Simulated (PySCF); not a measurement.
# PdBr₅ (-3): ligand-field states, part 2 of 2

PySCF 2.14.0. Atoms count from 0.

## Step 5: Ligand-field states: state-averaged CASSCF (apical angle at 105°) in water

Job settings and geometry (Å):

```
{"job": {"kind": "lf", "basis": {"metal": "x2c-TZVPall", "ligand": "x2c-SVPall"}, "nevpt": true, "solvent": "water", "reuse": true}, "charge": -3, "metal": "Pd", "open_shell": "d8"}
Pd     0.000000     0.000000     0.000000
Br     0.000000     0.000000     2.660000
Br     2.569363     0.000000    -0.688459
Br    -2.569363     0.000000    -0.688459
Br     0.000000     2.569363    -0.688459
Br    -0.000000    -2.569363    -0.688459
```

Level: state-averaged CASSCF of the metal d shell, SC-NEVPT2 on the averaged canonical orbitals, state-interaction spin-orbit coupling.

The program printed:

```text
basis functions 223, electrons 224, active (8e, 5o)
start from the orbitals of the previous structure
stage 1: DIIS on the effective Fock matrix, level shift 0.30
cycle   1  E = -18061.2920592252  dE = -1.806e+04  max|g| = 9.428e+00
cycle   2  E = -18063.1420950048  dE = -1.850e+00  max|g| = 3.977e-01
cycle   3  E = -18063.3100377217  dE = -1.679e-01  max|g| = 1.622e-01
cycle   4  E = -18063.3378407178  dE = -2.780e-02  max|g| = 8.837e-02
cycle   5  E = -18063.3476192138  dE = -9.778e-03  max|g| = 5.248e-02
cycle   6  E = -18063.3451630426  dE =  2.456e-03  max|g| = 3.165e-02
cycle   7  E = -18063.3501377928  dE = -4.975e-03  max|g| = 1.976e-02
cycle   8  E = -18063.3535098095  dE = -3.372e-03  max|g| = 1.815e-02
cycle   9  E = -18063.3550488115  dE = -1.539e-03  max|g| = 1.345e-02
cycle  10  E = -18063.3541206531  dE =  9.282e-04  max|g| = 1.771e-02
cycle  11  E = -18063.3480182767  dE =  6.102e-03  max|g| = 2.553e-02
cycle  12  E = -18063.3245919566  dE =  2.343e-02  max|g| = 6.000e-02
cycle  13  E = -18063.2653031488  dE =  5.929e-02  max|g| = 1.298e-01
cycle  14  E = -18063.1814002934  dE =  8.390e-02  max|g| = 2.023e-01
cycle  15  E = -18063.1227076057  dE =  5.869e-02  max|g| = 2.680e-01
stage 2: quasi-Newton rotations from the point of smallest gradient
cycle  17  E = -18063.3569987733  dE = -1.950e-03  max|g| = 1.637e-02
cycle  18  E = -18063.3573745558  dE = -3.758e-04  max|g| = 1.055e-02
cycle  19  E = -18063.3574727864  dE = -9.823e-05  max|g| = 8.458e-04
cycle  20  E = -18063.3574744270  dE = -1.641e-06  max|g| = 2.222e-04
cycle  21  E = -18063.3574746365  dE = -2.094e-07  max|g| = 8.434e-05
cycle  22  E = -18063.3574746493  dE = -1.283e-08  max|g| = 2.218e-05
cycle  23  E = -18063.3574746508  dE = -1.470e-09  max|g| = 8.706e-06
converged average energy = -18063.3574746508

 mult deg   label        CASSCF/cm-1   NEVPT2/cm-1
   3   1   3B1                 0.0           0.0
   1   1   1A1              8544.4        4254.9
   3   2   3E               3628.0        5798.7
   1   1   1B1             11109.8        9544.1
   3   1   3A2              8464.4       12471.6
   3   1   3B2              9060.0       14517.9
   1   2   1E              15018.3       15403.3
   3   2   3E              11073.1       17071.4
   1   1   1A2             18763.0       19361.7
   3   1   3A2             18228.1       20952.6
   1   1   1A1             22020.0       23124.2
   3   2   3E              20975.9       23951.6
   1   1   1B2             20346.9       24274.2
   1   2   1E              23919.3       26295.5
   1   1   1B1             26420.9       30371.3
   1   1   1B2             27339.1       31164.5
   1   2   1E              27545.1       32121.1
   1   1   1A1             27453.2       32309.8
   1   1   1A1             49840.6       48311.9

spin-orbit levels / cm-1
      0.00  x1  3B1 0.94 3E 0.06
     72.97  x2  3B1 0.95 3E 0.04
   3729.14  x1  1A1 0.66 3E 0.34
   5243.63  x1  3E 0.98
   5727.39  x1  3E 0.62 1A1 0.30 3A2 0.07
   6256.95  x2  3E 0.93 3B1 0.03
   6492.63  x1  3E 0.85 1B1 0.13
   7343.96  x1  3E 0.93 3B1 0.06
  10084.84  x1  1B1 0.81 3E 0.13
  12747.62  x1  3A2 0.79 3E 0.15
  12779.74  x2  3A2 0.87 3E 0.07
  14202.58  x1  3B2 0.76 3E 0.22
  14516.65  x2  3B2 0.82 3E 0.08 3A2 0.06
  15380.16  x2  1E 0.82 3E 0.10
  17126.45  x1  3E 0.93 1A2 0.06
  17328.51  x1  3E 0.74 3A2 0.12 1A1 0.06
  18031.85  x1  3E 0.98
  18390.43  x2  3E 0.70 3B2 0.14 3A2 0.08
  19035.04  x1  3E 0.73 3B2 0.20 1B1 0.03
  20119.71  x1  1A2 0.94 3E 0.06
  21465.34  x1  3A2 0.89 3E 0.05 3E 0.04
  21765.90  x2  3A2 0.84 1E 0.07 3E 0.05
  22108.10  x1  3E 0.60 1B2 0.39
  23636.65  x1  1A1 0.68 3E 0.24 3A2 0.05
  24067.12  x1  3E 0.98
  24604.73  x2  3E 0.94
  25005.04  x1  3E 1.00
  25240.31  x1  3E 0.71 1A1 0.25
  26771.18  x1  1B2 0.60 3E 0.39
  27122.35  x2  1E 0.94
```

Wall time 51 s (1 thread of Arm Neoverse V1, shared host); peak memory 0.72 GiB.

Warnings kept with the result: strongly covalent, metal-shell active space is small for this complex.

From this job:

```csv
quantity,value
spin-orbit constant ζ,1306 cm⁻¹
```

Powder susceptibility:

```csv
T (K),χT (cm³ K/mol),μ(eff)
2,0.062,0.70
20,0.619,2.23
100,1.454,3.41
300,1.553,3.52
```

## Step 6: Ligand-field states: state-averaged CASSCF (apical angle at 110°) in water

Job settings and geometry (Å):

```
{"job": {"kind": "lf", "basis": {"metal": "x2c-TZVPall", "ligand": "x2c-SVPall"}, "nevpt": true, "solvent": "water", "reuse": true}, "charge": -3, "metal": "Pd", "open_shell": "d8"}
Pd     0.000000     0.000000     0.000000
Br     0.000000     0.000000     2.660000
Br     2.499582     0.000000    -0.909774
Br    -2.499582     0.000000    -0.909774
Br     0.000000     2.499582    -0.909774
Br    -0.000000    -2.499582    -0.909774
```

Level: state-averaged CASSCF of the metal d shell, SC-NEVPT2 on the averaged canonical orbitals, state-interaction spin-orbit coupling.

The program printed:

```text
basis functions 223, electrons 224, active (8e, 5o)
start from the orbitals of the previous structure
stage 1: DIIS on the effective Fock matrix, level shift 0.30
cycle   1  E = -18062.7483251190  dE = -1.806e+04  max|g| = 5.168e+00
cycle   2  E = -18063.2896913907  dE = -5.414e-01  max|g| = 1.874e-01
cycle   3  E = -18063.3364492964  dE = -4.676e-02  max|g| = 7.256e-02
cycle   4  E = -18063.3446452892  dE = -8.196e-03  max|g| = 3.913e-02
cycle   5  E = -18063.3440407085  dE =  6.046e-04  max|g| = 2.500e-02
cycle   6  E = -18063.3336110063  dE =  1.043e-02  max|g| = 3.609e-02
cycle   7  E = -18063.3080767033  dE =  2.553e-02  max|g| = 5.641e-02
cycle   8  E = -18063.2542195067  dE =  5.386e-02  max|g| = 1.158e-01
cycle   9  E = -18063.1267718713  dE =  1.274e-01  max|g| = 2.335e-01
cycle  10  E = -18063.0447853668  dE =  8.199e-02  max|g| = 3.259e-01
cycle  11  E = -18062.9512174834  dE =  9.357e-02  max|g| = 3.898e-01
cycle  12  E = -18062.8391379760  dE =  1.121e-01  max|g| = 4.557e-01
cycle  13  E = -18062.7732402731  dE =  6.590e-02  max|g| = 4.891e-01
cycle  14  E = -18062.7284296514  dE =  4.481e-02  max|g| = 5.341e-01
cycle  15  E = -18062.7378047160  dE = -9.375e-03  max|g| = 5.283e-01
stage 2: quasi-Newton rotations from the point of smallest gradient
cycle  17  E = -18063.3476387037  dE = -3.598e-03  max|g| = 2.343e-02
cycle  18  E = -18063.3483719237  dE = -7.332e-04  max|g| = 1.353e-02
cycle  19  E = -18063.3485428468  dE = -1.709e-04  max|g| = 9.333e-04
cycle  20  E = -18063.3485462093  dE = -3.363e-06  max|g| = 4.559e-04
cycle  21  E = -18063.3485466252  dE = -4.158e-07  max|g| = 1.988e-04
cycle  22  E = -18063.3485466565  dE = -3.137e-08  max|g| = 3.011e-05
cycle  23  E = -18063.3485466593  dE = -2.739e-09  max|g| = 8.372e-06
converged average energy = -18063.3485466593

 mult deg   label        CASSCF/cm-1   NEVPT2/cm-1
   3   1   3B1                 0.0           0.0
   1   1   1A1              8589.4        4177.9
   3   2   3E               2694.0        4189.5
   1   1   1B1             11175.1        9631.1
   3   1   3A2              7341.8       11209.5
   1   2   1E              14028.1       13765.1
   3   1   3B2              8614.5       14081.6
   3   2   3E               9762.9       15259.5
   3   1   3A2             16948.3       18580.3
   1   1   1A2             18589.9       19003.0
   3   2   3E              19657.7       22075.6
   1   1   1A1             21566.9       22759.2
   1   1   1B2             19616.8       23295.2
   1   2   1E              22583.1       24463.2
   1   1   1B1             24083.4       26941.4
   1   1   1B2             25427.4       28436.8
   1   2   1E              26096.0       30062.4
   1   1   1A1             26158.2       30387.6
   1   1   1A1             48361.4       46206.9

spin-orbit levels / cm-1
      0.00  x1  3B1 0.90 3E 0.09
    105.66  x2  3B1 0.93 3E 0.06
   2974.99  x1  3E 0.69 1A1 0.30
   3755.54  x1  3E 0.98
   4844.87  x2  3E 0.91 3B1 0.06
   4988.77  x1  1A1 0.65 3E 0.27 3A2 0.07
   5172.16  x1  3E 0.92 1B1 0.06
   5963.24  x1  3E 0.89 3B1 0.09
  10042.82  x1  1B1 0.87 3E 0.06 3B2 0.03
  11473.02  x1  3A2 0.75 3E 0.19 1A1 0.03
  11569.25  x2  3A2 0.87 3E 0.09
  13504.54  x1  3B2 0.65 3E 0.33
  13759.55  x2  1E 0.83 3B2 0.05 3A2 0.05
  13992.41  x2  3B2 0.67 3E 0.23 3A2 0.08
  15481.64  x1  3E 0.96
  15922.58  x1  3E 0.73 3A2 0.16 3A2 0.04
  16360.52  x1  3E 0.98
  17019.38  x2  3E 0.58 3B2 0.24 3A2 0.09
  17782.06  x1  3E 0.61 3B2 0.31 1B1 0.05
  19180.62  x1  3A2 0.91 3E 0.04 3E 0.03
  19584.68  x2  3A2 0.83 1E 0.09 3E 0.06
  19812.84  x1  1A2 0.97
  20651.30  x1  3E 0.69 1B2 0.31
  22304.22  x1  3E 0.98
  22659.15  x1  3E 0.69 1A1 0.26 3A2 0.04
  22850.16  x2  3E 0.94
  23262.43  x1  3E 0.99
  24113.47  x1  1A1 0.70 3E 0.26
  25393.23  x2  1E 0.95
  25633.54  x1  1B2 0.68 3E 0.31
```

It took 51 s on 1 thread of Arm Neoverse V1, shared host; peak memory 0.7 GiB.

Warnings kept with the result: strongly covalent, metal-shell active space is small for this complex.

Key values:

```csv
quantity,value
spin-orbit constant ζ,1302 cm⁻¹
```

Powder susceptibility:

```csv
T (K),χT (cm³ K/mol),μ(eff)
2,0.048,0.62
20,0.476,1.95
100,1.488,3.45
300,1.677,3.66
```

## Step 7: Ligand field across the series

From the NEVPT2 states (cm⁻¹; the spread is that of the fitted one-electron ligand-field levels):

```csv
step,setting,ground state,next state,orbital spread,Racah B,ζ,"μ(eff), 300 K"
2,as given,3B1,1A1 at 4445,13294,782,1311,3.44
3,apical angle at 90,3B1,1A1 at 5273,13791,815,1319,3.35
4,apical angle at 95,3B1,1A1 at 4756,13454,802,1315,3.38
5,apical angle at 105,3B1,1A1 at 4255,13012,757,1306,3.52
6,apical angle at 110,3B1,1A1 at 4178,12635,726,1302,3.66
```

## Step 8: Summary of results

This closing draws on all 2 parts.

| quantity | value |
| --- | --- |
| spin-orbit constant ζ (step 2, state-averaged CASSCF in water) | 1311 cm⁻¹ |
| ground multiplicity, μ(eff) at 300 K (step 2, 5 donors at 2.66 Å) | 3, 3.44 μB |
| ground multiplicity, μ(eff) at 300 K (step 3, 5 donors at 2.66 Å) | 3, 3.35 μB |
| ground multiplicity, μ(eff) at 300 K (step 4, 5 donors at 2.66 Å) | 3, 3.38 μB |
| ground multiplicity, μ(eff) at 300 K (step 5, 5 donors at 2.66 Å) | 3, 3.52 μB |
| ground multiplicity, μ(eff) at 300 K (step 6, 5 donors at 2.66 Å) | 3, 3.66 μB |

In step 2, χT goes from 0.08 at 2 K to 1.48 cm³ K/mol at 300 K, as higher levels fill or mix in. The spread of the ligand-field levels runs from 12635 cm⁻¹ (apical angle at 110) to 13791 cm⁻¹ (apical angle at 90); μ(eff) at 300 K: 3.35 to 3.66 μB. The bonding is strongly covalent, and an active space of the metal's shell alone is small for it, so these values are rough.
